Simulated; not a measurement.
# ZrSe3: a trial structure relaxed, part 3 of 3

Aim: relax ZrSe3 from this start, AlF3 type (R-3c, No. 167), and see where it ends.

DFT PBE, scalar-relativistic, plane waves, PAW. Earlier steps stand in the parts before.

### 4 Relaxing cell and atoms

input.yaml

```yaml
crystal:
  lattice:
    - [4.0785063288, 2.3547267268, 2.3002026395]
    - [-4.0785063288, 2.3547267268, 2.3002026395]
    - [0.0, -4.7094534536, 2.3002026395]
  atoms:
    - { symbol: Zr, position: [0.0, 0.0, 0.0] }
    - { symbol: Se, position: [0.0, 0.5, 0.0] }
    - { symbol: Se, position: [0.0, 0.0, 0.5] }
    - { symbol: Se, position: [0.5, 0.0, 0.0] }
basis:
  ecutwfc: 420
kpoints:
  mp_grid: { grid: [12, 12, 12] }
hamiltonian:
  xc: pbe
scf:
  occupations: { method: gaussian, width: 0.1 }
output:
  forces: true
  stress: true
  eigenvalues: true
relax:
  adjacent_minimum: "off"
  f_tol: 0.01
  max_steps: 80
  cell: { stress_tol: 0.05 }
```

Launch:

```sh
$ dft run input.yaml --threads 1 --pin off --max-ram 2560MiB --backend cpu --events-out ev --progress --plain --runs-dir out
```

Output:

```text
Warning: RAYON_NUM_THREADS=1 ignored (pool sized by the plan → 1); use --threads N
Engine: dft, x86_64-unknown-linux-gnu
Pseudopotentials: kind: paw
Pseudopotential: Zr, paw, valence charge 12, recommended cutoff 420 eV (normal), Zr.paw
Pseudopotential: Se, paw, valence charge 16, recommended cutoff 420 eV (normal), Se.paw
Functional definition: PBE
  parameter kappa = 0.804
  parameter beta = 0.06672455060314922
  exchange = pbe_x(kappa = kappa, mu = beta*pi^2/3)
  correlation = pbe_c(beta = beta)
Crystal: 4 atoms, lattice volume = 132.544 Å³
Basis set: ecut = 420 eV, 2575 PW (Γ), exchange–correlation on 72×72×72 points (8 copies of the dense FFT grid, shifted against one another)
Bands: 36, of which v1, the nominal top of the filled ones, is band 30 counted from 1 (29 counted from 0)
Symmetry: 12 space group operations
Space group: R-3m (ITA 166), of the structure as read, at distance tolerance 5.1e-5 Å
k-points: 189 of 1728
Non-local potential: Zr, projectors of the file, l = 0: 3, l = 1: 2, l = 2: 2, l = 3: 2
Non-local potential: Se, projectors of the file, l = 0: 2, l = 1: 2, l = 2: 3, l = 3: 1
PAW form: soft (Blöchl's): semilocal exchange-correlation on the pseudo side does not see the compensation charge
PAW one-centre angular grid: Zr, 590 points (default); XC on 64 Gauss nodes
PAW one-centre angular grid: Se, 590 points (default); XC on 64 Gauss nodes
Initial density: superposition of atomic densities (neutral atoms: chi_scale 0, normalization atom), corrected by the library's trained network
Initial wavefunctions: pseudopotential atomic-orbital guess
Functional: x = pbe(κ = 0.804, μ = 0.2195149727645171), c = pbe(β = 0.06672455060314922)
SCF iter   1: F=—  HF=-20593.294113 eV  |F-HF|=—  |Δ(HF+E_count)|=         —  Δρ=2.32e-3  dr2=8.32e-3  ethr=1.77e-3  ⟨swp⟩=5.9  Hψ=25377  notcnv=0
preconditioner: auto → LDOS  [metal: Δε(μ)=0.009 eV  Ē_g=7.630 eV  σ=0.100 eV  W_gap=0.05  n_scr=24 (ndim 8)  ℏωp=15.1 eV  f_vac=0.238  D(μ)=2.42/eV (n_scr^D=12)  β→1.0]
SCF iter   2: F=—  HF=-20593.294428 eV  |F-HF|=—  |Δ(HF+E_count)|=   3.15e-4  Δρ=7.80e-4  dr2=1.27e-3  ethr=1.39e-5  ⟨swp⟩=2.0  Hψ=12455  notcnv=0  defer=49
SCF iter   3: F=—  HF=-20593.294244 eV  |F-HF|=—  |Δ(HF+E_count)|=   1.84e-4  Δρ=2.31e-4  dr2=1.69e-4  ethr=2.11e-6  ⟨swp⟩=2.5  Hψ=10572  notcnv=0  defer=49
SCF iter   4: F=—  HF=-20593.294219 eV  |F-HF|=—  |Δ(HF+E_count)|=   2.56e-5  Δρ=3.83e-5  dr2=1.97e-6  ethr=2.81e-7  ⟨swp⟩=2.6  Hψ=12311  notcnv=0  defer=49
SCF iter   5: F=—  HF=-20593.294223 eV  |F-HF|=—  |Δ(HF+E_count)|=   3.92e-6  Δρ=7.30e-6  dr2=8.70e-8  ethr=3.28e-9  ⟨swp⟩=2.0  Hψ=9452  notcnv=0  defer=49
SCF iter   6: F=-20593.294223 eV  HF=-20593.294223 eV  |F-HF|=1.96e-9  |Δ(HF+E_count)|=   1.03e-7  Δρ=1.46e-6  dr2=2.44e-9  ethr=1.45e-10  ⟨swp⟩=6.2  Hψ=28218  notcnv=0
SCF 1 converged in 6 iterations: F = -20593.294223 eV  dr2 = 2.44e-9
relax step   1: F+E_penalty+E_count = -20593.29422271 eV  Δ(F+E_penalty+E_count) = +0.000e0 eV  max|allowed force component| = 3.681e-29 eV/Å  Δτ_max = 0.0000 Å  P = +0.303 GPa  Ω = 132.544 Å³  (6 SCF iters, dr2 threshold 1.00e-7 eV, accepted)
Crystal: 4 atoms, lattice volume = 134.505 Å³
Basis set: ecut = 420 eV, 2641 PW (Γ), exchange–correlation on 72×72×72 points (8 copies of the dense FFT grid, shifted against one another)
Initial density: handed on by an earlier stage of this run
Initial wavefunctions: those handed on with the density
iter 1 solved again at ethr=1.13e-5 eV; its pass at ethr=3.10e-3 eV (dr2=6.80e-3 eV) is discarded
SCF iter   1: F=—  HF=-20593.302226 eV  |F-HF|=—  |Δ(HF+E_count)|=         —  Δρ=1.31e-3  dr2=6.37e-3  ethr=1.13e-5  ⟨swp⟩=1.4  Hψ=31104  notcnv=0
preconditioner: auto → LDOS  [metal: Δε(μ)=0.010 eV  Ē_g=7.625 eV  σ=0.100 eV  W_gap=0.05  n_scr=24 (ndim 8)  ℏωp=15.0 eV  f_vac=0.240  D(μ)=2.44/eV (n_scr^D=12)  β→1.0]
SCF iter   2: F=—  HF=-20593.302260 eV  |F-HF|=—  |Δ(HF+E_count)|=   3.36e-5  Δρ=1.31e-3  dr2=6.34e-3  ethr=1.06e-5  ⟨swp⟩=2.0  Hψ=9513  notcnv=0
SCF iter   3: F=—  HF=-20593.301035 eV  |F-HF|=—  |Δ(HF+E_count)|=   1.22e-3  Δρ=1.06e-4  dr2=2.08e-5  ethr=1.06e-5  ⟨swp⟩=2.0  Hψ=7878  notcnv=0
SCF iter   4: F=—  HF=-20593.301031 eV  |F-HF|=—  |Δ(HF+E_count)|=   3.99e-6  Δρ=2.49e-5  dr2=1.11e-6  ethr=3.46e-8  ⟨swp⟩=2.0  Hψ=12411  notcnv=0
SCF iter   5: F=-20593.301031 eV  HF=-20593.301031 eV  |F-HF|=4.93e-8  |Δ(HF+E_count)|=   5.08e-7  Δρ=8.08e-6  dr2=5.27e-8  ethr=6.67e-10  ⟨swp⟩=6.0  Hψ=30000  notcnv=0
SCF 2 converged in 5 iterations: F = -20593.301031 eV  dr2 = 5.27e-8
relax step   2: F+E_penalty+E_count = -20593.30103074 eV  Δ(F+E_penalty+E_count) = -6.808e-3 eV  max|allowed force component| = 8.283e-30 eV/Å  Δτ_max = 0.0000 Å  P = -0.159 GPa  Ω = 134.505 Å³  energy of the carried Pulay correction = -1.342e-4 eV  (5 SCF iters, dr2 threshold 4.00e-7 eV, accepted)
Crystal: 4 atoms, lattice volume = 136.179 Å³
Basis set: ecut = 420 eV, 2619 PW (Γ), exchange–correlation on 72×72×72 points (8 copies of the dense FFT grid, shifted against one another)
iter 1 solved again at ethr=4.22e-6 eV; its pass at ethr=3.10e-3 eV (dr2=2.53e-3 eV) is discarded
SCF iter   1: F=—  HF=-20593.308119 eV  |F-HF|=—  |Δ(HF+E_count)|=         —  Δρ=1.31e-3  dr2=2.46e-3  ethr=4.22e-6  ⟨swp⟩=1.5  Hψ=37672  notcnv=0
preconditioner: auto → LDOS  [metal: Δε(μ)=0.009 eV  Ē_g=7.614 eV  σ=0.100 eV  W_gap=0.05  n_scr=24 (ndim 8)  ℏωp=14.9 eV  f_vac=0.247  D(μ)=2.79/eV (n_scr^D=12)  β→1.0]
SCF iter   2: F=—  HF=-20593.308360 eV  |F-HF|=—  |Δ(HF+E_count)|=   2.41e-4  Δρ=5.39e-4  dr2=9.73e-4  ethr=4.10e-6  ⟨swp⟩=2.0  Hψ=9386  notcnv=0
SCF iter   3: F=—  HF=-20593.308194 eV  |F-HF|=—  |Δ(HF+E_count)|=   1.66e-4  Δρ=1.51e-4  dr2=6.40e-5  ethr=1.62e-6  ⟨swp⟩=2.0  Hψ=9244  notcnv=0
SCF iter   4: F=—  HF=-20593.308147 eV  |F-HF|=—  |Δ(HF+E_count)|=   4.70e-5  Δρ=2.64e-5  dr2=8.57e-7  ethr=1.07e-7  ⟨swp⟩=2.3  Hψ=9187  notcnv=0
SCF iter   5: F=-20593.308148 eV  HF=-20593.308148 eV  |F-HF|=8.23e-8  |Δ(HF+E_count)|=   6.72e-7  Δρ=7.13e-6  dr2=4.35e-8  ethr=5.53e-10  ⟨swp⟩=6.8  Hψ=32359  notcnv=0
SCF 3 converged in 5 iterations: F = -20593.308148 eV  dr2 = 4.35e-8
relax step   3: F+E_penalty+E_count = -20593.30814780 eV  Δ(F+E_penalty+E_count) = -7.117e-3 eV  max|allowed force component| = 1.210e-29 eV/Å  Δτ_max = 0.0000 Å  P = -0.190 GPa  Ω = 136.179 Å³  energy of the carried Pulay correction = -2.368e-4 eV  (5 SCF iters, dr2 threshold 3.32e-7 eV, accepted)
Crystal: 4 atoms, lattice volume = 136.182 Å³
Basis set: ecut = 420 eV, 2637 PW (Γ), exchange–correlation on 72×72×72 points (8 copies of the dense FFT grid, shifted against one another)
iter 1 solved again at ethr=5.74e-7 eV; its pass at ethr=3.10e-3 eV (dr2=3.44e-4 eV) is discarded
SCF iter   1: F=—  HF=-20593.309204 eV  |F-HF|=—  |Δ(HF+E_count)|=         —  Δρ=4.69e-4  dr2=3.93e-4  ethr=5.74e-7  ⟨swp⟩=3.0  Hψ=37279  notcnv=0
preconditioner: auto → LDOS  [metal: Δε(μ)=0.003 eV  Ē_g=7.616 eV  σ=0.100 eV  W_gap=0.02  n_scr=24 (ndim 8)  ℏωp=14.9 eV  f_vac=0.246  D(μ)=2.90/eV (n_scr^D=18)  β→1.0]
SCF iter   2: F=—  HF=-20593.309197 eV  |F-HF|=—  |Δ(HF+E_count)|=   6.78e-6  Δρ=2.13e-4  dr2=1.44e-4  ethr=5.74e-7  ⟨swp⟩=2.0  Hψ=8885  notcnv=0
SCF iter   3: F=—  HF=-20593.309125 eV  |F-HF|=—  |Δ(HF+E_count)|=   7.18e-5  Δρ=3.79e-5  dr2=3.48e-6  ethr=2.40e-7  ⟨swp⟩=2.0  Hψ=8095  notcnv=0
SCF iter   4: F=-20593.309126 eV  HF=-20593.309126 eV  |F-HF|=2.99e-8  |Δ(HF+E_count)|=   7.16e-7  Δρ=8.83e-6  dr2=8.37e-8  ethr=3.05e-10  ⟨swp⟩=5.0  Hψ=33907  notcnv=0
SCF 4 converged in 4 iterations: F = -20593.309126 eV  dr2 = 8.37e-8
relax step   4: F+E_penalty+E_count = -20593.30912566 eV  Δ(F+E_penalty+E_count) = -9.779e-4 eV  max|allowed force component| = 2.630e-29 eV/Å  Δτ_max = 0.0000 Å  P = +0.001 GPa  Ω = 136.182 Å³  energy of the carried Pulay correction = -2.311e-4 eV  (4 SCF iters, dr2 threshold 1.83e-7 eV, accepted)
Crystal: 4 atoms, lattice volume = 136.309 Å³
Basis set: ecut = 420 eV, 2643 PW (Γ), exchange–correlation on 72×72×72 points (8 copies of the dense FFT grid, shifted against one another)
iter 1 solved again at ethr=3.98e-8 eV; its pass at ethr=3.10e-3 eV (dr2=2.39e-5 eV) is discarded
SCF iter   1: F=—  HF=-20593.309199 eV  |F-HF|=—  |Δ(HF+E_count)|=         —  Δρ=1.20e-4  dr2=1.54e-5  ethr=3.98e-8  ⟨swp⟩=3.0  Hψ=36268  notcnv=0
preconditioner: auto → LDOS  [metal: Δε(μ)=0.001 eV  Ē_g=7.620 eV  σ=0.100 eV  W_gap=0.01  n_scr=24 (ndim 8)  ℏωp=14.9 eV  f_vac=0.247  D(μ)=2.91/eV (n_scr^D=18)  β→1.0]
SCF iter   2: F=—  HF=-20593.309154 eV  |F-HF|=—  |Δ(HF+E_count)|=   4.48e-5  Δρ=3.37e-5  dr2=3.11e-6  ethr=2.57e-8  ⟨swp⟩=2.0  Hψ=9291  notcnv=0
SCF iter   3: F=—  HF=-20593.309154 eV  |F-HF|=—  |Δ(HF+E_count)|=   3.01e-7  Δρ=1.32e-5  dr2=5.03e-7  ethr=5.18e-9  ⟨swp⟩=2.0  Hψ=10814  notcnv=0
SCF iter   4: F=—  HF=-20593.309154 eV  |F-HF|=—  |Δ(HF+E_count)|=   7.40e-8  Δρ=3.03e-6  dr2=1.23e-8  ethr=8.39e-10  ⟨swp⟩=2.5  Hψ=11100  notcnv=0
SCF iter   5: F=—  HF=-20593.309154 eV  |F-HF|=—  |Δ(HF+E_count)|=   1.26e-9  Δρ=6.85e-7  dr2=5.07e-10  ethr=2.06e-11  ⟨swp⟩=2.0  Hψ=12422  notcnv=0
SCF iter   6: F=-20593.309154 eV  HF=-20593.309154 eV  |F-HF|=5.09e-11  |Δ(HF+E_count)|=  9.09e-11  Δρ=1.59e-7  dr2=1.67e-11  ethr=1.00e-12  ⟨swp⟩=5.0  Hψ=30187  notcnv=0
SCF 5 converged in 6 iterations: F = -20593.309154 eV  dr2 = 1.67e-11
relax step   5: F+E_penalty+E_count = -20593.30915351 eV  Δ(F+E_penalty+E_count) = -2.785e-5 eV  max|allowed force component| = 1.473e-29 eV/Å  Δτ_max = 0.0000 Å  P = +0.003 GPa  Ω = 136.309 Å³  energy of the carried Pulay correction = -2.386e-4 eV  (6 SCF iters, accepted)
Initial wavefunctions: pseudopotential atomic-orbital guess (no wavefunctions were taken with the density)
iter 1 solved again at ethr=2.77e-7 eV; its pass at ethr=3.10e-3 eV (dr2=1.66e-4 eV) is discarded
SCF iter   1: F=—  HF=-20593.294220 eV  |F-HF|=—  |Δ(HF+E_count)|=         —  Δρ=6.46e-4  dr2=2.21e-5  ethr=2.77e-7  ⟨swp⟩=3.0  Hψ=39752  notcnv=0
preconditioner: auto → LDOS  [metal: Δε(μ)=0.001 eV  Ē_g=7.615 eV  σ=0.100 eV  W_gap=0.01  n_scr=24 (ndim 8)  ℏωp=14.9 eV  f_vac=0.246  D(μ)=2.91/eV (n_scr^D=18)  β→1.0]
SCF iter   2: F=—  HF=-20593.309412 eV  |F-HF|=—  |Δ(HF+E_count)|=   1.52e-2  Δρ=4.62e-5  dr2=8.45e-6  ethr=3.69e-8  ⟨swp⟩=3.1  Hψ=10731  notcnv=0
SCF iter   3: F=—  HF=-20593.309376 eV  |F-HF|=—  |Δ(HF+E_count)|=   3.63e-5  Δρ=3.35e-5  dr2=1.40e-6  ethr=1.41e-8  ⟨swp⟩=2.0  Hψ=8184  notcnv=0
SCF iter   4: F=—  HF=-20593.309434 eV  |F-HF|=—  |Δ(HF+E_count)|=   5.78e-5  Δρ=6.22e-6  dr2=1.15e-7  ethr=2.33e-9  ⟨swp⟩=3.2  Hψ=11505  notcnv=0
SCF iter   5: F=—  HF=-20593.309434 eV  |F-HF|=—  |Δ(HF+E_count)|=   2.80e-8  Δρ=1.84e-6  dr2=9.41e-9  ethr=1.92e-10  ⟨swp⟩=2.0  Hψ=12283  notcnv=0
SCF iter   6: F=—  HF=-20593.309434 eV  |F-HF|=—  |Δ(HF+E_count)|=   3.16e-8  Δρ=2.52e-7  dr2=1.40e-10  ethr=1.57e-11  ⟨swp⟩=2.3  Hψ=8982  notcnv=0
SCF iter   7: F=-20593.309434 eV  HF=-20593.309434 eV  |F-HF|=4.37e-11  |Δ(HF+E_count)|=  3.93e-10  Δρ=8.26e-8  dr2=2.39e-11  ethr=1.00e-12  ⟨swp⟩=5.0  Hψ=27296  notcnv=0
SCF 6 converged in 7 iterations: F = -20593.309434 eV  dr2 = 2.39e-11
relax step   6: F+E_penalty+E_count = -20593.30943395 eV  Δ(F+E_penalty+E_count) = -2.804e-4 eV  max|allowed force component| = 1.052e-29 eV/Å  Δτ_max = 0.0000 Å  P = +0.003 GPa  Ω = 136.309 Å³  stress off target by 5.53e-3 GPa  SCF on the basis re-selected at this cell (its energy is not comparable with the rows above)  (7 SCF iters)
basis re-selected at this cell: Δ(F+E_penalty+E_count) = -2.804e-4 eV, ΔP = -0.000 GPa vs the last step (what re-selecting the basis moved, of the pressure what is left beyond the Pulay correction that the steps carried, after the strain that the cell walked since its last selection, with what the two solves' SCF thresholds leave and, on support functions, any second-order correction that the steps lacked; it is no measure of the basis error at this ecutwfc). This SCF's stress stands 5.53e-3 GPa from its target on what of the cell is left free (relax.cell.stress_tol is 5.00e-2 GPa) and its largest allowed force component is 1.05e-29 eV/Å (relax.f_tol is 1.00e-2 eV/Å): within both
SCF converged after 7 iterations
Free energy (F): -20593.309434 eV
Harris-Foulkes:  -20593.309434 eV  (|F-HF|=4.37e-11)
Internal energy: -20593.294880 eV  (E = F + TS)
E sigma→0 (E₀):  -20593.302157 eV
Entropy (-TS):   -0.014554 eV (-3.639 meV/atom)
Fermi energy:    4.943255 eV
--- Per-component energies (eV) ---
  E_band       = -1498.495289
  E_kinetic    = 685.685864
  E_local      = -10070.287773  (includes V_loc(G=0)·N_el)
  E_nonlocal   = -1708.832861
  E_hartree    = 4750.322634
  E_xc         = -472.443832
  E_vxc        = -482.801577  (∫ρ·V_xc dr)
  E_paw        = -8687.353558  (= ΣΔE_a)
  E_vpaw       = 577.097760  (= ΣTr[D̂ρ^β])
  E_aug_tail   = -0.001715  (compensation charges beyond the density's cutoff)
  E_ewald      = -5090.383638
  E_smearing   = -0.014554  (= −TS)
  E_closure    = -0.000000  (closes the sum)
  Σ components = -20593.309434   (vs F -20593.309434, Δ=0.00e0)
--- Forces (eV/Å), atoms counted from 1 ---
  atom   1  Zr     0.00000000     0.00000000     0.00000000
  atom   2  Se     0.00000000     0.00000000     0.00000000
  atom   3  Se    -0.00000000    -0.00000000     0.00000000
  atom   4  Se     0.00000000    -0.00000000     0.00000000
  max |Σ_I F_I| component: 2.52e-29 eV/Å
--- Stress (GPa, compression-positive) ---
        0.001549       0.000000      -0.000000
        0.000000       0.001549       0.000000
       -0.000000       0.000000       0.005532
  P = ⅓ Tr σ = 0.0029 GPa (0.029 kbar)
--- Band table (eV; the first three rows and the last of 189) ---
  k-point 0: bands = ["-44.4494", "-42.4212", "-42.4212", "-42.4198", "-42.4192", "-42.4192", "-42.4164", "-42.3585", "-42.3585", "-42.3547", "-42.3547", "-42.3541", "-42.3533", "-42.3303", "-42.3303", "-42.3302", "-22.5083", "-22.5083", "-22.5061", "-8.2459", "-7.1077", "-7.1077", "1.4971", "1.4971", "2.5645", "2.9747", "3.8666", "3.8666", "5.3852", "5.3852", "5.4078", "5.4078", "5.4613", "5.6284", "7.3103", "7.3103"]
  k-point 1: bands = ["-44.4492", "-42.4212", "-42.4212", "-42.4198", "-42.4192", "-42.4192", "-42.4164", "-42.3585", "-42.3585", "-42.3547", "-42.3547", "-42.3541", "-42.3534", "-42.3303", "-42.3303", "-42.3303", "-22.5088", "-22.5082", "-22.5062", "-8.2249", "-7.1089", "-7.1079", "1.4765", "1.5131", "2.5368", "2.9595", "3.7349", "3.8615", "5.0172", "5.0296", "5.4124", "5.5095", "5.7994", "5.8479", "7.3101", "7.5467"]
  k-point 2: bands = ["-44.4488", "-42.4212", "-42.4212", "-42.4199", "-42.4192", "-42.4191", "-42.4165", "-42.3586", "-42.3585", "-42.3547", "-42.3547", "-42.3541", "-42.3537", "-42.3304", "-42.3303", "-42.3303", "-22.5104", "-22.5081", "-22.5062", "-8.1663", "-7.1126", "-7.1084", "1.4007", "1.5588", "2.4772", "2.9195", "3.4543", "3.8484", "4.5145", "4.6634", "5.4034", "5.5293", "6.2220", "6.2413", "7.3099", "7.9666"]
  k-point 188: bands = ["-44.4424", "-42.4212", "-42.4211", "-42.4211", "-42.4202", "-42.4173", "-42.4173", "-42.3595", "-42.3595", "-42.3584", "-42.3546", "-42.3544", "-42.3544", "-42.3310", "-42.3310", "-42.3303", "-22.5183", "-22.5183", "-22.5105", "-7.3180", "-7.3180", "-6.5910", "-0.3425", "0.8590", "0.8590", "1.4961", "1.4961", "2.1343", "5.5831", "5.5831", "5.6368", "7.9612", "7.9816", "7.9816", "9.6620", "10.7741"]
--- Relaxed structure (5 steps of the walk, 5 accepted, 1 SCFs on fresh bases) ---
  F+E_penalty+E_count = -20593.30943395 eV   max|allowed force component| = 1.052e-29 eV/Å   (the final SCF, on the basis selected at the relaxed cell)
  cell:  # Å, volume = 136.3092 Å³
    - [4.01974539838346, 2.3208010878304504, 2.4352160627740465]
    - [-4.01974539838346, 2.3208010878304504, 2.4352160627740465]
    - [1.3059908524500583e-17, -4.641602175660901, 2.4352160627740465]
  atoms:
    - { symbol: Zr, position: [-1.047969578679284e-36, 2.1578976594574056e-35, -5.922091871439969e-36] }
    - { symbol: Se, position: [5.551115123125783e-17, 0.5, -2.7755575615628914e-17] }
    - { symbol: Se, position: [-2.7755575615628914e-17, -2.7755575615628914e-17, 0.5000000000000001] }
    - { symbol: Se, position: [0.5, 5.551115123125783e-17, -2.7755575615628914e-17] }
```

It took 8 min on 1 thread of Intel Xeon Platinum 8259CL at 2.50GHz (Skylake/Cascade Lake), shared host; peak memory 0.94 GiB.

Step by step:

```csv
step,energy from step 1 (eV/cell),largest force component (eV/Å),pressure (GPa),volume (Å³)
1,0.0000,0.0000,0.30,132.54
2,-0.0068,0.0000,-0.16,134.50
3,-0.0139,0.0000,-0.19,136.18
4,-0.0149,0.0000,0.00,136.18
5,-0.0149,0.0000,0.00,136.31
6,-0.0152,0.0000,0.00,136.31
```

Step 1 is the start. Step 6 repeats the geometry before it on a plane-wave basis chosen anew for that cell, so its energy need not be comparable with the rows above.

Lengths and angles in the start's conventional setting:

|  | before | after | change |
| --- | --- | --- | --- |
| a (Å) | 8.157 | 8.039 | -1.4 % |
| b (Å) | 8.157 | 8.039 | -1.4 % |
| c (Å) | 6.901 | 7.306 | +5.9 % |
| volume (Å³/atom) | 33.14 | 34.08 | +2.8 % |
| shortest distance (Å) | 2.621 | 2.621 | 0.0 % |
| space group (0.01 Å) | R-3m | R-3m | same |

Forces and stress were held to the start's 12 operations: a distortion of lower symmetry was not tested.

### 5 Changed: basis.precision f64, eigensolver.kind davidson

input.yaml

```yaml
crystal:
  lattice:
    - [4.0197453984, 2.3208010878, 2.4352160628]
    - [-4.0197453984, 2.3208010878, 2.4352160628]
    - [0.0, -4.6416021757, 2.4352160628]
  atoms:
    - { symbol: Zr, position: [0.0, 0.0, 0.0] }
    - { symbol: Se, position: [0.0, 0.5, 0.0] }
    - { symbol: Se, position: [0.0, 0.0, 0.5] }
    - { symbol: Se, position: [0.5, 0.0, 0.0] }
basis:
  ecutwfc: 420
  precision: f64
kpoints:
  mp_grid: { grid: [12, 12, 12] }
hamiltonian:
  xc: pbe
scf:
  occupations: { method: gaussian, width: 0.1 }
  eigensolver: { kind: davidson }
output:
  forces: true
  eigenvalues: true
  stress: true
```

Launch:

```sh
$ dft run input.yaml --threads 1 --pin off --max-ram 2560MiB --backend cpu --events-out ev --progress --plain --runs-dir out
```

Output, cut to the lines that bear on the results:

```text
Warning: RAYON_NUM_THREADS=1 ignored (pool sized by the plan → 1); use --threads N
[...]
[... 4 set-up lines as earlier in the session ...]
[...]
Crystal: 4 atoms, lattice volume = 136.309 Å³
[...]
--- Forces (eV/Å), atoms counted from 1 ---
  atom   1  Zr     0.00000000    -0.00000000    -0.00000000
  atom   2  Se    -0.00000000    -0.00000000     0.00000000
  atom   3  Se     0.00000000    -0.00000000     0.00000000
  atom   4  Se     0.00000000     0.00000000     0.00000000
[...]
--- Stress (GPa, compression-positive) ---
        0.001724       0.000000       0.000000
        0.000000       0.001724      -0.000000
        0.000000      -0.000000       0.005675
  P = ⅓ Tr σ = 0.0030 GPa (0.030 kbar)
--- Band table (eV; the first three rows and the last of 189) ---
[...]
```

Run time: 87 s. Hardware: 1 thread of Intel Xeon Platinum 8259CL at 2.50GHz (Skylake/Cascade Lake), shared host; peak memory 0.76 GiB.

```
    run     ending  energy change  pressure (GPa)  gap (eV)  force (eV/Å)  cycles   time
 step 4  converged              0             0.0      0.00          0.00       -  8 min
variant  converged   0.0 meV/atom             0.0      0.00          0.00       6   87 s
```

Same state: the changed arithmetic precision and solver leaves the energy within 0.5 meV/atom.

### 6 Results

What follows sums up all 3 parts. Changes of volume or cell count from the first structure of part 1.

Formation energies count from the elements, computed with the same settings in runs not shown here.

| quantity | value |
| --- | --- |
| cell (conventional) | a = 8.039 Å, b = 8.039 Å, c = 7.306 Å, α = 90.00°, β = 90.00°, γ = 120.00° |
| space group | R-3m (No. 166) |
| volume | 34.08 Å³/atom |
| gap on the mesh | none (metal) |
| formation energy from the elements | -0.557 eV/atom |

In words: The structure ended in another space group than at the start: R-3c to R-3m. With -0.56 eV/atom it lies under the elements, which doesn't yet make it stable against other compounds of them.
